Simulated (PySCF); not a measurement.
# AtN (triplet) at other levels of theory, part 4 of 4

PySCF 2.14.0; each run moves one setting of the base script, with the edits that it forces.

## Step 6: Wb97 (UKS)

Variant 4 changes functional: none (Hartree–Fock) → wb97; SCF type: UHF → UKS; step after the SCF: mp2 → analyze.

The input, input.py:

```python
from pyscf import gto, dft

mol = gto.M(
    atom='At 0 0 0; N 0 0 1.976',
    basis='jorge-dzp',
    charge=0,
    spin=2,
    symmetry=True,
    verbose=4,
)
mf = dft.UKS(mol, xc='wb97')
mf.kernel()
mf.analyze()
print('orbital energies (hartree):', [e[max(0, n-3):n+3].round(4) for e, n in zip(mf.mo_energy, mol.nelec)])
```

Command:

```sh
$ OMP_NUM_THREADS=1 python input.py
```

Output:

```text
[lines on the frontier levels of each cycle are left out]
[... 49 set-up lines left out, the same as in an earlier log ...]
XC functionals = wb97
    J.-D. Chai and M. Head-Gordon.,  J. Chem. Phys. 128, 084106 (2008)
[... 13 set-up lines left out, the same as in an earlier log ...]
init E= -20088.5463527639

cycle= 1 E= -21312.1419222482  delta_E= -1.22e+03  |g|= 16.7  |ddm|= 5.24
cycle= 2 E= -21312.327642061  delta_E= -0.186  |g|= 0.433  |ddm|= 0.966
cycle= 3 E= -21312.3282239903  delta_E= -0.000582  |g|= 0.204  |ddm|= 0.446
cycle= 4 E= -21312.3446324909  delta_E= -0.0164  |g|= 0.0623  |ddm|= 0.327
cycle= 5 E= -21312.3470072437  delta_E= -0.00237  |g|= 0.0133  |ddm|= 0.0763
cycle= 6 E= -21312.3474716069  delta_E= -0.000464  |g|= 0.0067  |ddm|= 0.0491
cycle= 7 E= -21312.3476365844  delta_E= -0.000165  |g|= 0.00141  |ddm|= 0.0448
cycle= 8 E= -21312.3476428004  delta_E= -6.22e-06  |g|= 0.00067  |ddm|= 0.00841
cycle= 9 E= -21312.3476434762  delta_E= -6.76e-07  |g|= 0.000286  |ddm|= 0.0022
cycle= 10 E= -21312.3476438224  delta_E= -3.46e-07  |g|= 0.000118  |ddm|= 0.00205
cycle= 11 E= -21312.3476438831  delta_E= -6.07e-08  |g|= 2.11e-05  |ddm|= 0.0011
cycle= 12 E= -21312.3476438843  delta_E= -1.23e-09  |g|= 4.63e-06  |ddm|= 0.000133
cycle= 13 E= -21312.3476438843  delta_E= -4.37e-11  |g|= 3.35e-06  |ddm|= 1.51e-05
Extra cycle  E= -21312.3476438843  delta_E= 2.55e-11  |g|= 3.23e-06  |ddm|= 1.56e-06
converged SCF energy = -21312.3476438843  <S^2> = 2.0168702  2S+1 = 3.0112258
**** SCF Summaries ****
Total Energy =                      -21312.347643884324498
Nuclear Repulsion Energy =             159.342328186943348
One-electron Energy =               -29612.975188514097681
Two-electron Energy =                 8141.285216442828641
Two-electron Coulomb Energy =         8532.519462535252387
DFT Exchange-Correlation Energy =     -391.234246092423746
TODO: total wave-function symmetry for Coov
alpha occupancy for each irrep:     A1  E1x  E1y  E2x  E2y  E3x  E3y
                                    21   11   11    0    0    0    0
beta  occupancy for each irrep:     A1  E1x  E1y  E2x  E2y  E3x  E3y
                                    21   10   10    0    0    0    0
**** MO energy ****
alpha MO #1 (A1 #1), energy= -3131.65181483611 occ= 1
alpha MO #2 (A1 #2), energy= -534.530624073156 occ= 1
alpha MO #3 (A1 #3), energy= -515.820387248213 occ= 1
alpha MO #4 (E1x #1), energy= -515.819517385643 occ= 1
alpha MO #5 (E1y #1), energy= -515.819517385643 occ= 1
alpha MO #6 (A1 #4), energy= -130.603106974741 occ= 1
alpha MO #7 (A1 #5), energy= -121.122923622011 occ= 1
alpha MO #8 (E1x #2), energy= -121.119398987229 occ= 1
alpha MO #9 (E1y #2), energy= -121.119398987229 occ= 1
alpha MO #10 (A1 #6), energy= -104.822510927766 occ= 1
alpha MO #11 (E1x #3), energy= -104.821981800658 occ= 1
alpha MO #12 (E1y #3), energy= -104.821981800658 occ= 1
alpha MO #13 (E2x #1), energy= -104.820516373435 occ= 1
alpha MO #14 (E2y #1), energy= -104.820516373435 occ= 1
alpha MO #15 (A1 #7), energy= -30.5609762084089 occ= 1
alpha MO #16 (A1 #8), energy= -26.4806040558 occ= 1
alpha MO #17 (E1x #4), energy= -26.4749290886795 occ= 1
alpha MO #18 (E1y #4), energy= -26.4749290886795 occ= 1
alpha MO #19 (A1 #9), energy= -18.2937748203338 occ= 1
alpha MO #20 (E1x #5), energy= -18.2919824381538 occ= 1
alpha MO #21 (E1y #5), energy= -18.2919824381538 occ= 1
alpha MO #22 (E2x #2), energy= -18.2880560213199 occ= 1
alpha MO #23 (E2y #2), energy= -18.2880560213199 occ= 1
alpha MO #24 (A1 #10), energy= -14.30276099536 occ= 1
alpha MO #25 (A1 #11), energy= -8.75462129826399 occ= 1
alpha MO #26 (E1x #6), energy= -8.75402311723639 occ= 1
alpha MO #27 (E1y #6), energy= -8.75402311723639 occ= 1
alpha MO #28 (E2x #3), energy= -8.75225249546646 occ= 1
alpha MO #29 (E2y #3), energy= -8.75225249546646 occ= 1
alpha MO #30 (E3x #1), energy= -8.74938504545973 occ= 1
alpha MO #31 (E3y #1), energy= -8.74938504545973 occ= 1
alpha MO #32 (A1 #12), energy= -5.85480493587081 occ= 1
alpha MO #33 (A1 #13), energy= -4.41655136365218 occ= 1
alpha MO #34 (E1x #7), energy= -4.40374680388055 occ= 1
alpha MO #35 (E1y #7), energy= -4.40374680388055 occ= 1
alpha MO #36 (A1 #14), energy= -1.77723722453389 occ= 1
alpha MO #37 (E1x #8), energy= -1.76774110824729 occ= 1
alpha MO #38 (E1y #8), energy= -1.76774110824729 occ= 1
alpha MO #39 (E2x #4), energy= -1.75609355434594 occ= 1
alpha MO #40 (E2y #4), energy= -1.75609355434594 occ= 1
alpha MO #41 (A1 #15), energy= -0.999745939075844 occ= 1
alpha MO #42 (A1 #16), energy= -0.723708259811811 occ= 1
alpha MO #43 (E1x #9), energy= -0.493473493533742 occ= 1
alpha MO #44 (E1y #9), energy= -0.493473493533742 occ= 1
alpha MO #45 (A1 #17), energy= -0.469314239671441 occ= 1
alpha MO #46 (E1x #10), energy= -0.353649220228874 occ= 1
alpha MO #47 (E1y #10), energy= -0.353649220228874 occ= 1
alpha MO #48 (A1 #18), energy= 0.0366413985520673 occ= 0
alpha MO #49 (E1x #11), energy= 0.397571185225928 occ= 0
alpha MO #50 (E1y #11), energy= 0.397571185225928 occ= 0
alpha MO #51 (A1 #19), energy= 0.408063667863819 occ= 0
alpha MO #52 (A1 #20), energy= 0.41665625170603 occ= 0
alpha MO #53 (E1x #12), energy= 0.620192625564073 occ= 0
alpha MO #54 (E1y #12), energy= 0.620192625564073 occ= 0
alpha MO #55 (A1 #21), energy= 0.671721873272453 occ= 0
alpha MO #56 (A1 #22), energy= 1.07593826921905 occ= 0
alpha MO #57 (A1 #23), energy= 1.44338827432361 occ= 0
alpha MO #58 (E1x #13), energy= 1.45670758597586 occ= 0
alpha MO #59 (E1y #13), energy= 1.45670758597586 occ= 0
alpha MO #60 (E2x #5), energy= 1.47074619553072 occ= 0
alpha MO #61 (E2y #5), energy= 1.47074619553072 occ= 0
alpha MO #62 (E3x #2), energy= 1.48199531736984 occ= 0
alpha MO #63 (E3y #2), energy= 1.48199531736984 occ= 0
alpha MO #64 (E1x #14), energy= 1.8678811334608 occ= 0
alpha MO #65 (E1y #14), energy= 1.8678811334608 occ= 0
alpha MO #66 (A1 #24), energy= 1.87961934895896 occ= 0
alpha MO #67 (E2x #6), energy= 1.95537397111151 occ= 0
alpha MO #68 (E2y #6), energy= 1.95537397111151 occ= 0
alpha MO #69 (E2x #7), energy= 2.08015810052718 occ= 0
alpha MO #70 (E2y #7), energy= 2.08015810052718 occ= 0
alpha MO #71 (E1x #15), energy= 2.22566311536545 occ= 0
alpha MO #72 (E1y #15), energy= 2.22566311536545 occ= 0
alpha MO #73 (A1 #25), energy= 2.74522775060741 occ= 0
alpha MO #74 (A1 #26), energy= 24.9602797196767 occ= 0
alpha MO #75 (E1x #16), energy= 138.785108925782 occ= 0
alpha MO #76 (E1y #16), energy= 138.785108925782 occ= 0
alpha MO #77 (A1 #27), energy= 138.870890621242 occ= 0
alpha MO #78 (A1 #28), energy= 6237.64561610603 occ= 0
beta  MO #1 (A1 #1), energy= -3131.65170537877 occ= 1
beta  MO #2 (A1 #2), energy= -534.530556460905 occ= 1
beta  MO #3 (A1 #3), energy= -515.820404596407 occ= 1
beta  MO #4 (E1x #1), energy= -515.819356694327 occ= 1
beta  MO #5 (E1y #1), energy= -515.819356694327 occ= 1
beta  MO #6 (A1 #4), energy= -130.603032706505 occ= 1
beta  MO #7 (A1 #5), energy= -121.122946458315 occ= 1
beta  MO #8 (E1x #2), energy= -121.119259500395 occ= 1
beta  MO #9 (E1y #2), energy= -121.119259500395 occ= 1
beta  MO #10 (A1 #6), energy= -104.822500191666 occ= 1
beta  MO #11 (E1x #3), energy= -104.821929595063 occ= 1
beta  MO #12 (E1y #3), energy= -104.821929595063 occ= 1
beta  MO #13 (E2x #1), energy= -104.820346921206 occ= 1
beta  MO #14 (E2y #1), energy= -104.820346921206 occ= 1
beta  MO #15 (A1 #7), energy= -30.5608484176322 occ= 1
beta  MO #16 (A1 #8), energy= -26.4806035548915 occ= 1
beta  MO #17 (E1x #4), energy= -26.4747147511099 occ= 1
beta  MO #18 (E1y #4), energy= -26.4747147511099 occ= 1
beta  MO #19 (A1 #9), energy= -18.2937586455396 occ= 1
beta  MO #20 (E1x #5), energy= -18.2918654323393 occ= 1
beta  MO #21 (E1y #5), energy= -18.2918654323393 occ= 1
beta  MO #22 (E2x #2), energy= -18.2878123287106 occ= 1
beta  MO #23 (E2y #2), energy= -18.2878123287106 occ= 1
beta  MO #24 (A1 #10), energy= -14.2895001920463 occ= 1
beta  MO #25 (A1 #11), energy= -8.7545767088373 occ= 1
beta  MO #26 (E1x #6), energy= -8.7539265648177 occ= 1
beta  MO #27 (E1y #6), energy= -8.7539265648177 occ= 1
beta  MO #28 (E2x #3), energy= -8.75203677655144 occ= 1
beta  MO #29 (E2y #3), energy= -8.75203677655144 occ= 1
beta  MO #30 (E3x #1), energy= -8.74906874750272 occ= 1
beta  MO #31 (E3y #1), energy= -8.74906874750272 occ= 1
beta  MO #32 (A1 #12), energy= -5.85433415606393 occ= 1
beta  MO #33 (A1 #13), energy= -4.4164215226543 occ= 1
beta  MO #34 (E1x #7), energy= -4.40316771721564 occ= 1
beta  MO #35 (E1y #7), energy= -4.40316771721564 occ= 1
beta  MO #36 (A1 #14), energy= -1.77639510655687 occ= 1
beta  MO #37 (E1x #8), energy= -1.76754506740681 occ= 1
beta  MO #38 (E1y #8), energy= -1.76754506740681 occ= 1
beta  MO #39 (E2x #4), energy= -1.75496644395362 occ= 1
beta  MO #40 (E2y #4), energy= -1.75496644395362 occ= 1
beta  MO #41 (A1 #15), energy= -0.917110672627015 occ= 1
beta  MO #42 (A1 #16), energy= -0.675346457632973 occ= 1
beta  MO #43 (A1 #17), energy= -0.428011456727621 occ= 1
beta  MO #44 (E1x #9), energy= -0.39910742357236 occ= 1
beta  MO #45 (E1y #9), energy= -0.39910742357236 occ= 1
beta  MO #46 (E1x #10), energy= 0.003415953438207 occ= 0
beta  MO #47 (E1y #10), energy= 0.003415953438207 occ= 0
beta  MO #48 (A1 #18), energy= 0.0639703628808981 occ= 0
beta  MO #49 (E1x #11), energy= 0.39749989139159 occ= 0
beta  MO #50 (E1y #11), energy= 0.39749989139159 occ= 0
beta  MO #51 (A1 #19), energy= 0.409355265655604 occ= 0
beta  MO #52 (A1 #20), energy= 0.423544824042112 occ= 0
beta  MO #53 (E1x #12), energy= 0.684583789149798 occ= 0
beta  MO #54 (E1y #12), energy= 0.684583789149798 occ= 0
beta  MO #55 (A1 #21), energy= 0.69699204056446 occ= 0
beta  MO #56 (A1 #22), energy= 1.12760722933952 occ= 0
beta  MO #57 (A1 #23), energy= 1.44872446486405 occ= 0
beta  MO #58 (E1x #13), energy= 1.45915324286861 occ= 0
beta  MO #59 (E1y #13), energy= 1.45915324286861 occ= 0
beta  MO #60 (E2x #5), energy= 1.47070991017957 occ= 0
beta  MO #61 (E2y #5), energy= 1.47070991017957 occ= 0
beta  MO #62 (E3x #2), energy= 1.48213995919475 occ= 0
beta  MO #63 (E3y #2), energy= 1.48213995919475 occ= 0
beta  MO #64 (A1 #24), energy= 1.9201950175407 occ= 0
beta  MO #65 (E1x #14), energy= 1.92378501321863 occ= 0
beta  MO #66 (E1y #14), energy= 1.92378501321863 occ= 0
beta  MO #67 (E2x #6), energy= 2.07100803740707 occ= 0
beta  MO #68 (E2y #6), energy= 2.07100803740707 occ= 0
beta  MO #69 (E2x #7), energy= 2.12117746519926 occ= 0
beta  MO #70 (E2y #7), energy= 2.12117746519926 occ= 0
beta  MO #71 (E1x #15), energy= 2.2598232955674 occ= 0
beta  MO #72 (E1y #15), energy= 2.2598232955674 occ= 0
beta  MO #73 (A1 #25), energy= 2.78130563669238 occ= 0
beta  MO #74 (A1 #26), energy= 25.0257238835293 occ= 0
beta  MO #75 (E1x #16), energy= 138.785305650289 occ= 0
beta  MO #76 (E1y #16), energy= 138.785305650289 occ= 0
beta  MO #77 (A1 #27), energy= 138.87087338947 occ= 0
beta  MO #78 (A1 #28), energy= 6237.64571927529 occ= 0
 ** Mulliken pop alpha/beta on meta-lowdin orthogonal AOs **
 ** Mulliken pop       alpha | beta **
pop of  0 At 1s        0.97290 | 0.97290
pop of  0 At 2s        0.97123 | 0.97123
pop of  0 At 3s        0.98479 | 0.98479
pop of  0 At 4s        0.99226 | 0.99226
pop of  0 At 5s        0.99364 | 0.99366
pop of  0 At 6s        0.92533 | 0.92028
pop of  0 At 7s        0.05185 | 0.05054
pop of  0 At 8s        0.05004 | 0.04969
pop of  0 At 2px       0.99720 | 0.99720
pop of  0 At 2py       0.99720 | 0.99720
pop of  0 At 2pz       0.99720 | 0.99720
pop of  0 At 3px       0.99630 | 0.99630
pop of  0 At 3py       0.99630 | 0.99630
pop of  0 At 3pz       0.99626 | 0.99627
pop of  0 At 4px       0.99555 | 0.99552
pop of  0 At 4py       0.99555 | 0.99552
pop of  0 At 4pz       0.99544 | 0.99546
pop of  0 At 5px       0.99666 | 0.99659
pop of  0 At 5py       0.99666 | 0.99659
pop of  0 At 5pz       0.99659 | 0.99664
pop of  0 At 6px       0.99814 | 0.88082
pop of  0 At 6py       0.99814 | 0.88082
pop of  0 At 6pz       0.43303 | 0.53398
pop of  0 At 7px       0.00179 | 0.00146
pop of  0 At 7py       0.00179 | 0.00146
pop of  0 At 7pz       0.00940 | 0.00962
pop of  0 At 8px       0.01345 | 0.01330
pop of  0 At 8py       0.01345 | 0.01330
pop of  0 At 8pz       0.01354 | 0.01369
pop of  0 At 3dxy      1.00000 | 1.00000
pop of  0 At 3dyz      1.00000 | 1.00000
pop of  0 At 3dz^2     1.00000 | 1.00000
pop of  0 At 3dxz      1.00000 | 1.00000
pop of  0 At 3dx2-y2    1.00000 | 1.00000
pop of  0 At 4dxy      0.99973 | 0.99973
pop of  0 At 4dyz      0.99973 | 0.99972
pop of  0 At 4dz^2     0.99971 | 0.99971
pop of  0 At 4dxz      0.99973 | 0.99972
pop of  0 At 4dx2-y2    0.99973 | 0.99973
pop of  0 At 5dxy      0.99998 | 0.99998
pop of  0 At 5dyz      0.99985 | 0.99963
pop of  0 At 5dz^2     0.99883 | 0.99875
pop of  0 At 5dxz      0.99985 | 0.99963
pop of  0 At 5dx2-y2    0.99998 | 0.99998
pop of  0 At 6dxy      0.00029 | 0.00028
pop of  0 At 6dyz      0.00070 | 0.00044
pop of  0 At 6dz^2     0.00119 | 0.00114
pop of  0 At 6dxz      0.00070 | 0.00044
pop of  0 At 6dx2-y2    0.00029 | 0.00028
pop of  0 At 4f-3      0.99961 | 0.99961
pop of  0 At 4f-2      0.99961 | 0.99961
pop of  0 At 4f-1      0.99962 | 0.99962
pop of  0 At 4f+0      0.99962 | 0.99962
pop of  0 At 4f+1      0.99962 | 0.99962
pop of  0 At 4f+2      0.99961 | 0.99961
pop of  0 At 4f+3      0.99961 | 0.99961
pop of  0 At 5f-3      0.00039 | 0.00039
pop of  0 At 5f-2      0.00039 | 0.00039
pop of  0 At 5f-1      0.00079 | 0.00049
pop of  0 At 5f+0      0.00106 | 0.00099
pop of  0 At 5f+1      0.00079 | 0.00049
pop of  0 At 5f+2      0.00039 | 0.00039
pop of  0 At 5f+3      0.00039 | 0.00039
pop of  1 N 1s        0.99996 | 0.99998
pop of  1 N 2s        0.95014 | 0.93551
pop of  1 N 3s        0.00121 | 0.00299
pop of  1 N 4s        0.00008 | 0.00021
pop of  1 N 2px       0.99449 | 0.11738
pop of  1 N 2py       0.99449 | 0.11738
pop of  1 N 2pz       0.66174 | 0.57883
pop of  1 N 3px       0.00461 | 0.00105
pop of  1 N 3py       0.00461 | 0.00105
pop of  1 N 3pz       0.00037 | 0.00172
pop of  1 N 3dxy      0.00000 | 0.00000
pop of  1 N 3dyz      0.00113 | 0.00048
pop of  1 N 3dz^2     0.00259 | 0.00234
pop of  1 N 3dxz      0.00113 | 0.00048
pop of  1 N 3dx2-y2    0.00000 | 0.00000
In total            47.00000 | 45.00000
 ** Mulliken atomic charges   ( Nelec_alpha | Nelec_beta ) **
charge of  0At =      0.37597  (    42.38345     42.24058 )
charge of  1N =     -0.37597  (     4.61655      2.75942 )
Dipole moment(X, Y, Z, Debye):  0.00000,  0.00000, -2.12941
orbital energies (hartree): [array([-0.4693, -0.3536, -0.3536,  0.0366,  0.3976,  0.3976]), array([-0.428 , -0.3991, -0.3991,  0.0034,  0.0034,  0.064 ])]
```

Run time: 21 s. Hardware: 1 thread of Arm Neoverse V1, shared host.

Outcome: E(SCF) = -21312.347644 Eh, 13 cycles, ⟨S²⟩ = 2.017, μ = 2.13 D.

## Step 7: Comparison

This closing draws on all 4 parts.

```csv
run,E(SCF) (hartree),from base (eV),cycles,"gap, α spin (eV)",SCF dipole (D),after the SCF
base,-21306.563257,0,13,11.70,1.49,"MP2 correlation -12.115 eV, core frozen"
population analysis,-21306.563257,0.0000,13,11.70,1.49,n/a
revtpss (UKS),-21308.256443,not comparable,11,3.94,2.20,n/a
pw6b95 (UKS),-21315.534513,not comparable,11,6.02,2.17,n/a
wb97 (UKS),-21312.347644,not comparable,13,10.62,2.13,n/a
```

Wall time on 1 thread of Arm Neoverse V1, shared host, start-up included: base 3.2 s; population analysis 2.9 s; revtpss (UKS) 15 s; pw6b95 (UKS) 13 s; wb97 (UKS) 21 s.

In words: The α-spin gap between the frontier levels is 3.9 eV with revtpss (0 % exact exchange) and 6.0 eV with pw6b95 (28 %): exact exchange opens it. A lower total energy from another functional means nothing by itself. The dearest run is “wb97 (UKS)”, at 21 s against 3.2 s.
